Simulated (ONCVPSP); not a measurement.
# An ONCV potential for palladium, from input to tests

Task: generate the file, and judge it by its errors in other configurations, its logarithmic derivatives, its ghosts and its cutoff.

Program: ONCVPSP 4.0.1. Reference atom: PW91, scalar-relativistic, spherical and spin-unpolarised. All values are calculated.

### 1 The atom and the settings

Typed settings, in words:

```
element                 : palladium (Pd, Z = 46)
type                    : optimised norm-conserving Vanderbilt (ONCV)
frozen core             : [Kr]
valence charge          : 10
reference configuration : 4d9 5s1
partial waves           : 5s: rc 2.80 bohr, ncon 3, nbas 6, qcut 2.7 1/bohr, 3 projectors, debl 3.8 Ha; p scattering state at 0.39 Ha: rc 2.55 bohr, ncon 4, nbas 8, qcut 2.8 1/bohr, 2 projectors, debl 3.3 Ha; 4d: rc 1.65 bohr, ncon 4, nbas 8, qcut 9.9 1/bohr, 1 projector
local potential         : polynomial inside 1.10 bohr (lpopt 4, dvloc0 0 Ha)
core correction         : polynomial model core, fcfact 0.4
```

The nodes and maxima of the atom's own shells, from an earlier all-electron run, set the scale for the radii.

All-electron outer shells of the reference configuration (PW91, scalar-relativistic, ld1.x):

```tsv
shell	level (eV)	outermost node (bohr)	outermost maximum (bohr)
4p	-54.53	0.46	0.91
4d	-6.75	0.45	1.09
5s	-4.41	1.15	2.58
5p	-0.85	1.30	3.84
```

### 2 The generation run

Contents of Pd.dat:

```
# ATOM AND REFERENCE CONFIGURATION
# atsym  z   nc   nv     iexc    psfile
  Pd 46.00    8    2  -109134      upf
#
#   n    l    f
    1    0    2.00
    2    0    2.00
    2    1    6.00
    3    0    2.00
    3    1    6.00
    3    2   10.00
    4    0    2.00
    4    1    6.00
    4    2    9.00
    5    0    1.00
#
# PSEUDOPOTENTIAL AND OPTIMIZATION
# lmax
    2
#
#   l,   rc,      ep,       ncon, nbas, qcut
    0    2.80    0.00    3    6    2.70
    1    2.55    0.39    4    8    2.80
    2    1.65    0.00    4    8    9.90
#
# LOCAL POTENTIAL
# lloc, lpopt,  rc(5),   dvloc0
    4    4    1.10    0.00
#
# VANDERBILT-KLEINMAN-BYLANDER PROJECTORs
# l, nproj, debl
    0    3    3.80
    1    2    3.30
    2    1    1.40
#
# MODEL CORE CHARGE
# icmod, fcfact, rcfact
    1    0.40    0.00
#
# LOG DERIVATIVE ANALYSIS
# epsh1, epsh2, depsh
   -2.00    5.00    0.02
#
# OUTPUT GRID
# rlmax, drl
    6.00    0.01
#
# TEST CONFIGURATIONS
# ncnf
    4
# nvcnf
#   n    l    f
    2
    4    2   10.00
    5    0    0.00
#
    2
    4    2    9.00
    5    0    0.00
#
    2
    4    2    8.00
    5    0    0.00
#
    3
    4    2    9.00
    5    0    0.00
    5    1    1.00
#
```

The run is started by

```sh
$ oncvpsp.x < Pd.dat > Pd.out
```

The output, Pd.out (without the consistency checks and plot data):

```text
ONCVPSP  (Optimized Norm-Conservinng Vanderbilt PSeudopotential)
scalar-relativistic version 4.0.1

#   n    l    f        energy (Ha)
    1    0    2.00    -8.8834139E+02
    2    0    2.00    -1.2981370E+02
    2    1    6.00    -1.1640800E+02
    3    0    2.00    -2.3507391E+01
    3    1    6.00    -1.9100968E+01
    3    2   10.00    -1.2099231E+01
    4    0    2.00    -3.2627546E+00
    4    1    6.00    -2.0039340E+00
    4    2    9.00    -2.4788959E-01
    5    0    1.00    -1.6212131E-01

Reference configufation results
  iterations    28
  all-electron total energy (Ha)   -5.04664104D+03

Begin loop to  construct optimized pseudo wave functions
and semi-local pseudopoentials for all angular momenta

   Wellstate for l =  0  n =  8
     eigenvalue =   3.6379
     asymptotic potential =   4.1379
     half-point radius =  4.4400

   Wellstate for l =  0  n = 10
     eigenvalue =   7.4379
     asymptotic potential =   7.9379
     half-point radius =  4.5269

Calculating optimized projector #   1

 for l=   0

    Fraction of norm inside rc  0.427344
    Optimizing pswf for qcut=   2.70 a_B^-1,  ecut=   3.66 Ha
    Residual kinetic energy error=  2.34D-04 Ha

    Energy error per electron        Cutoff
         Ha          eV             Ha
         0.01000     0.27211        1.73
         0.00100     0.02721        2.96
         0.00010     0.00272        6.06
         0.00001     0.00027       15.43

Calculating optimized projector #   2

 for l=   0

    Fraction of norm inside rc  0.192706
    Optimizing pswf for qcut=   2.70 a_B^-1,  ecut=   3.66 Ha
    Residual kinetic energy error=  2.54D-01 Ha

    Energy error per electron        Cutoff
         Ha          eV             Ha
         0.01000     0.27211       15.16
         0.00100     0.02721       23.52
         0.00010     0.00272       47.16
         0.00001     0.00027      102.89

Calculating optimized projector #   3

 for l=   0

    Fraction of norm inside rc  0.126376
    Optimizing pswf for qcut=   2.70 a_B^-1,  ecut=   3.66 Ha
    Residual kinetic energy error=  1.28D+00 Ha

    Energy error per electron        Cutoff
         Ha          eV             Ha
         0.01000     0.27211       15.57
         0.00100     0.02721       19.56
         0.00010     0.00272       23.58
         0.00001     0.00027       56.24

   Wellstate for l =  1  n =  6
     eigenvalue =   0.3900
     asymptotic potential =   0.8900
     half-point radius =  7.2735

   Wellstate for l =  1  n =  8
     eigenvalue =   3.6900
     asymptotic potential =   4.1900
     half-point radius =  4.5443

Calculating optimized projector #   1

 for l=   1

    Fraction of norm inside rc  0.167971
    Optimizing pswf for qcut=   2.79 a_B^-1,  ecut=   3.90 Ha
    Residual kinetic energy error=  7.48D-04 Ha

    Energy error per electron        Cutoff
         Ha          eV             Ha
         0.01000     0.27211        1.11
         0.00100     0.02721        3.70
         0.00010     0.00272       12.81
         0.00001     0.00027       28.32

Calculating optimized projector #   2

 for l=   1

    Fraction of norm inside rc  0.142306
    Optimizing pswf for qcut=   2.79 a_B^-1,  ecut=   3.90 Ha
    Residual kinetic energy error=  1.41D-01 Ha

    Energy error per electron        Cutoff
         Ha          eV             Ha
         0.01000     0.27211       10.62
         0.00100     0.02721       32.57
         0.00010     0.00272       39.90
         0.00001     0.00027       44.02

Calculating optimized projector #   1

 for l=   2

    Fraction of norm inside rc  0.674316
    Optimizing pswf for qcut=   9.89 a_B^-1,  ecut=  48.88 Ha
    Residual kinetic energy error=  5.34D-08 Ha

    Energy error per electron        Cutoff
         Ha          eV             Ha
         0.01000     0.27211       23.14
         0.00100     0.02721       29.92
         0.00010     0.00272       35.86
         0.00001     0.00027       40.67

Construct Vanderbilt / Kleinmman-Bylander projectors

B matrix Hermiticity error, ll=   0
   1   2    1.0547E-04
   1   3    2.2234E-04
   2   3   -1.9760E-04

  Orthonormal projector coefficients  1.2204E+01  5.5370E+00  1.1324E+00

B matrix Hermiticity error, ll=   1
   1   2   -9.7289E-05

  Orthonormal projector coefficients  6.9681E+00  9.4516E-01

Model core correction analysis
  based on d2Exc/dn_idn_j

d2excae - all-electron derivatives

   -1.786678D-02   -5.642769D-03
   -6.077726D-03   -9.350593D-03

d2excps - pseudofunction derivatives with no core correction

   -2.859559D-02   -6.781487D-03
   -7.256516D-03   -9.573280D-03

rms 2nd derivative error    5.427783E-03

Polynomial model core charge

d2excps - pseudofunction derivatives with core correction

   -1.926786D-02   -5.978249D-03
   -6.413180D-03   -9.035162D-03

rms 2nd derivative error    7.562393E-04

Pseudoatom total energy  -29.572185

Diagnostic tests using Vanderbilt-Kleinman-Bylander pseudopotentials
  1 or more projectors used as specified by nproj input data

   l    rcore       rmatch      e in        delta e   norm test  slope test

   0   2.8041808   2.8893218  -0.1621213   0.0000129   1.0000511   1.0003454
   0   2.8041808   2.8893218   3.6378787   0.0003830   1.0004570   1.0004570
   0   2.8041808   2.8893218   7.4378787  -0.0001447   0.9999955   0.9999955

   1   2.5635176   2.6413515   0.3900000   0.0000020   1.0000212   1.0000212
   1   2.5635176   2.6413515   3.6900000   0.0000657   1.0001060   1.0001060

   2   1.6564705   1.7067645  -0.2478896  -0.0000022   0.9999991   1.0000082

 Testing for bound ghosts
   n   l    E NL Schr. Eq   E Basis Diag.   E Cutoff

   1   0       -0.162108       -0.160301     23.78

   2   1       -0.031640       -0.003030     45.93

   3   2       -0.247892       -0.245169     94.10

 Testing for highly-localized positive-energy ghosts
       l    <radius>/rc     E Basis Diag.   E Cutoff

       0        0.759730        2.772859     23.78  WARNING - GHOST(+)

       1        0.425820        2.080482     45.93  WARNING - GHOST(+)

Test configuration 0

   n   l     f        eae           eps        diff
   1   0  2.0000 -888.34138732
   2   0  2.0000 -129.81370254
   2   1  6.0000 -116.40799680
   3   0  2.0000  -23.50739058
   3   1  6.0000  -19.10096850
   3   2 10.0000  -12.09923106
   4   0  2.0000   -3.26275458
   4   1  6.0000   -2.00393403
   4   2  9.0000   -0.24788959   -0.24789177   -2.18D-06
   5   0  1.0000   -0.16212131   -0.16210841    1.29D-05

    Total energies and differences
      AE_ref= -5.04664104D+03  AE_tst= -5.04664104D+03  dif=  0.00D+00
      PS_ref= -2.95721853D+01  PS_tst= -2.95721853D+01  dif=  7.11D-15
      PSP excitation error= -7.11D-15

Test configuration 1

   n   l     f        eae           eps        diff
   1   0  2.0000 -888.21671973
   2   0  2.0000 -129.68277473
   2   1  6.0000 -116.27751504
   3   0  2.0000  -23.37740571
   3   1  6.0000  -18.97096898
   3   2 10.0000  -11.96878801
   4   0  2.0000   -3.13860628
   4   1  6.0000   -1.88404393
   4   2 10.0000   -0.15109564   -0.15058925    5.06D-04

    Total energies and differences
      AE_ref= -5.04664104D+03  AE_tst= -5.04669634D+03  dif= -5.53D-02
      PS_ref= -2.95721853D+01  PS_tst= -2.96264790D+01  dif= -5.43D-02
      PSP excitation error= -1.01D-03

Test configuration 2

   n   l     f        eae           eps        diff
   1   0  2.0000 -888.63373749
   2   0  2.0000 -130.10191796
   2   1  6.0000 -116.69644753
   3   0  2.0000  -23.79697111
   3   1  6.0000  -19.39053690
   3   2 10.0000  -12.38844265
   4   0  2.0000   -3.55609343
   4   1  6.0000   -2.29849745
   4   2  9.0000   -0.53978842   -0.53978542    3.01D-06

    Total energies and differences
      AE_ref= -5.04664104D+03  AE_tst= -5.04635879D+03  dif=  2.82D-01
      PS_ref= -2.95721853D+01  PS_tst= -2.92894472D+01  dif=  2.83D-01
      PSP excitation error= -4.88D-04

Test configuration 3

   n   l     f        eae           eps        diff
   1   0  2.0000 -889.15080987
   2   0  2.0000 -130.62316838
   2   1  6.0000 -117.21739870
   3   0  2.0000  -24.31593414
   3   1  6.0000  -19.90950239
   3   2 10.0000  -12.90790245
   4   0  2.0000   -4.06333069
   4   1  6.0000   -2.79950796
   4   2  8.0000   -1.00706863   -1.01202377   -4.96D-03

    Total energies and differences
      AE_ref= -5.04664104D+03  AE_tst= -5.04559092D+03  dif=  1.05D+00
      PS_ref= -2.95721853D+01  PS_tst= -2.85195081D+01  dif=  1.05D+00
      PSP excitation error= -2.55D-03

Test configuration 4

   n   l     f        eae           eps        diff
   1   0  2.0000 -888.40946729
   2   0  2.0000 -129.87955856
   2   1  6.0000 -116.47392849
   3   0  2.0000  -23.57422883
   3   1  6.0000  -19.16779144
   3   2 10.0000  -12.16584714
   4   0  2.0000   -3.33184012
   4   1  6.0000   -2.07362497
   4   2  9.0000   -0.31557018   -0.31580565   -2.35D-04
   5   1  1.0000   -0.06284777   -0.06319501   -3.47D-04

    Total energies and differences
      AE_ref= -5.04664104D+03  AE_tst= -5.04650233D+03  dif=  1.39D-01
      PS_ref= -2.95721853D+01  PS_tst= -2.94338092D+01  dif=  1.38D-01
      PSP excitation error=  3.32D-04
```

It took 5.4 s on 1 thread, shared host.

Partial waves on a coarse radial grid (AE all-electron, PS pseudo):

| r (bohr) | 4d AE | 4d PS | 5s AE | 5s PS |
| --- | --- | --- | --- | --- |
| 0.140 | -0.3152 | 0.0116 | -0.0468 | 0.0140 |
| 0.280 | -0.3936 | 0.0833 | 0.1706 | 0.0298 |
| 0.420 | -0.0752 | 0.2359 | 0.0291 | 0.0493 |
| 0.560 | 0.3052 | 0.4401 | -0.1723 | 0.0737 |
| 0.700 | 0.5965 | 0.6392 | -0.2656 | 0.1036 |
| 0.840 | 0.7727 | 0.7851 | -0.2449 | 0.1393 |
| 0.980 | 0.8528 | 0.8592 | -0.1513 | 0.1802 |
| 1.120 | 0.8669 | 0.8712 | -0.0258 | 0.2256 |
| 1.260 | 0.8409 | 0.8428 | 0.1044 | 0.2743 |
| 1.400 | 0.7932 | 0.7936 | 0.2246 | 0.3249 |
| 1.540 | 0.7354 | 0.7354 | 0.3281 | 0.3759 |
| 1.680 | 0.6743 | 0.6743 | 0.4132 | 0.4258 |
| 1.820 | 0.6140 | 0.6140 | 0.4803 | 0.4728 |
| 1.960 | 0.5565 | 0.5565 | 0.5311 | 0.5153 |
| 2.100 | 0.5030 | 0.5030 | 0.5676 | 0.5515 |
| 2.240 | 0.4538 | 0.4538 | 0.5919 | 0.5799 |
| 2.380 | 0.4089 | 0.4089 | 0.6061 | 0.5993 |
| 2.520 | 0.3683 | 0.3683 | 0.6119 | 0.6093 |
| 2.660 | 0.3315 | 0.3315 | 0.6108 | 0.6103 |
| 2.800 | 0.2983 | 0.2984 | 0.6040 | 0.6040 |
| 2.940 | 0.2685 | 0.2685 | 0.5929 | 0.5929 |
| 3.080 | 0.2416 | 0.2416 | 0.5783 | 0.5782 |
| 3.220 | 0.2174 | 0.2174 | 0.5609 | 0.5609 |
| 3.360 | 0.1957 | 0.1957 | 0.5416 | 0.5416 |
| 3.500 | 0.1761 | 0.1761 | 0.5209 | 0.5209 |
| 3.640 | 0.1585 | 0.1585 | 0.4992 | 0.4992 |

Densities times 4π (e/bohr³); a dash where the program caps the true core:

| r (bohr) | pseudo valence | true core | model core |
| --- | --- | --- | --- |
| 0.140 | 0.07202 | – | 16.54 |
| 0.420 | 2.853 | – | 15.75 |
| 0.700 | 7.527 | 25.21 | 12.67 |
| 0.980 | 6.952 | 10.68 | 7.794 |
| 1.260 | 4.075 | 3.62 | 3.386 |
| 1.540 | 2.112 | 1.042 | 1.042 |
| 1.820 | 1.092 | 0.2835 | 0.2835 |
| 2.100 | 0.5854 | 0.07628 | 0.07628 |
| 2.380 | 0.3291 | 0.02063 | 0.02063 |
| 2.660 | 0.1924 | 0.005637 | 0.005637 |
| 2.940 | 0.1157 | 0.001559 | 0.001559 |
| 3.220 | 0.07139 | 0.0004362 | 0.0004362 |
| 3.500 | 0.04494 | 0.0001232 | 0.0001232 |

### 3 Transferability, from the output's test configurations

Excitation and ionisation energies from 4d9 5s1, with the error of the potential.

| valence configuration | charge | ΔE all-electron (eV) | error AE − PS (meV) |
| --- | --- | --- | --- |
| 4d10 5s0 | 0 | -1.505 | -27 |
| 4d9 5s0 | +1 | 7.680 | -13 |
| 4d8 5s0 | +2 | 28.575 | -69 |
| 4d9 5s0 5p1 | 0 | 3.774 | +9.0 |

### 4 Scattering by logarithmic derivatives

Taken from the files of the generation run. The phase is arctan(r·R′/R) of the radial function R, unwrapped, with energies in Ha. A pole is an energy at which the radial function vanishes at the test radius. The pseudo phase is shifted by a multiple of π to meet the all-electron one at the reference energy. Levels narrower than the energy grid can be missing from the poles. The last column is the largest difference on the grid between −0.5 and +0.5 Ha.

| channel | radius (bohr) | reference (Ha) | poles AE | poles PS | window around the reference with phases within 0.05 rad (Ha) | largest difference near zero (rad) |
| --- | --- | --- | --- | --- | --- | --- |
| s | 2.84 | -0.16 | 0.63, 4.28 | 0.61, 2.82, 4.29 | below 1.5 | 0.003 |
| p | 2.59 | 0.39 | 1.61 | 1.52, 2.16 | -1.8 to 1.9 | 0.025 |
| d | 1.68 | -0.25 | 0.74 | 0.74 | the whole range | 0.000 |

Phases (rad) along the scan:

| E (Ha) | p AE | p PS | s AE | s PS |
| --- | --- | --- | --- | --- |
| -1.98 | 1.522 | 1.315 | 1.327 | 1.325 |
| -1.62 | 1.307 | 1.278 | 1.284 | 1.282 |
| -1.26 | 1.242 | 1.222 | 1.211 | 1.209 |
| -0.90 | 1.145 | 1.127 | 1.056 | 1.052 |
| -0.54 | 0.953 | 0.932 | 0.531 | 0.526 |
| -0.18 | 0.419 | 0.394 | -0.886 | -0.886 |
| 0.18 | -0.677 | -0.680 | -1.378 | -1.380 |
| 0.54 | -1.206 | -1.207 | -1.543 | -1.548 |
| 0.90 | -1.401 | -1.405 | -1.647 | -1.658 |
| 1.26 | -1.503 | -1.512 | -1.758 | -1.784 |
| 1.62 | -1.573 | -1.593 | -1.964 | -2.059 |
| 1.98 | -1.634 | -1.761 | -2.797 | -3.322 |
| 2.34 | -1.701 | -4.808 | -4.158 | -4.306 |
| 2.70 | -1.800 | -4.925 | -4.461 | -4.544 |
| 3.06 | -2.012 | -5.141 | -4.570 | -7.698 |
| 3.42 | -2.837 | -5.971 | -4.629 | -7.770 |
| 3.78 | -4.104 | -7.245 | -4.669 | -7.811 |
| 4.14 | -4.421 | -7.562 | -4.701 | -7.842 |
| 4.50 | -4.537 | -7.678 | -4.730 | -7.870 |
| 4.86 | -4.598 | -7.741 | -4.760 | -7.899 |

### 5 Convergence and ghost test

From the same output: the cutoffs (Ha) at which the residual kinetic energy of the hardest occupied pseudo-wave falls to 1 and 0.1 mHa per electron are 30 Ha and 36 Ha.

The program's own ghost test: no bound ghost flagged; GHOST(+) flagged for s at 75.5 eV, p at 56.6 eV.

Cutoff (Ha) at which the first wave of each channel reaches a given error (Ha per electron):

| error | s | p | d |
| --- | --- | --- | --- |
| 1.0e-02 | 1.7 | 1.1 | 23.1 |
| 3.2e-03 | 2.4 | 2.7 | 26.7 |
| 1.0e-03 | 3.0 | 3.7 | 29.9 |
| 3.2e-04 | 3.8 | 5.4 | 33.1 |
| 1.0e-04 | 6.1 | 12.8 | 35.9 |
| 3.2e-05 | 11.0 | 24.6 | 38.3 |
| 1.0e-05 | 15.4 | 28.3 | 40.7 |

### 6 What came out

```
                                                quantity                   value
  cutoffs for 1 and 0.1 mHa per electron, occupied waves         30 Ha and 36 Ha
                                            bound ghosts              none found
                                          GHOST(+) flags  s at 75 eV, p at 57 eV
                            largest test error (AE − PS)    -69 meV, for 4d8 5s0
largest phase difference near zero energy, channels read               0.025 rad
 rms error of d²Exc/dn², without and with the model core       5.43 and 0.76 mHa
```

What this shows: The worst unpolarised test, 4d8 5s0, is off by 69 meV on 28.6 eV; by total energies transferability rates as fair. The potential is of middling hardness: the looser tolerance needs 30 Ha. At the looser tolerance the 4d wave is the slowest; 5s needs 3 Ha. It is free of bound ghosts as far as tested. Near zero energy the phases of the channels with partial waves agree within 0.025 rad. The program also flags highly localised states, GHOST(+) (s, p). All of this concerns the isolated atom, not yet a solid.
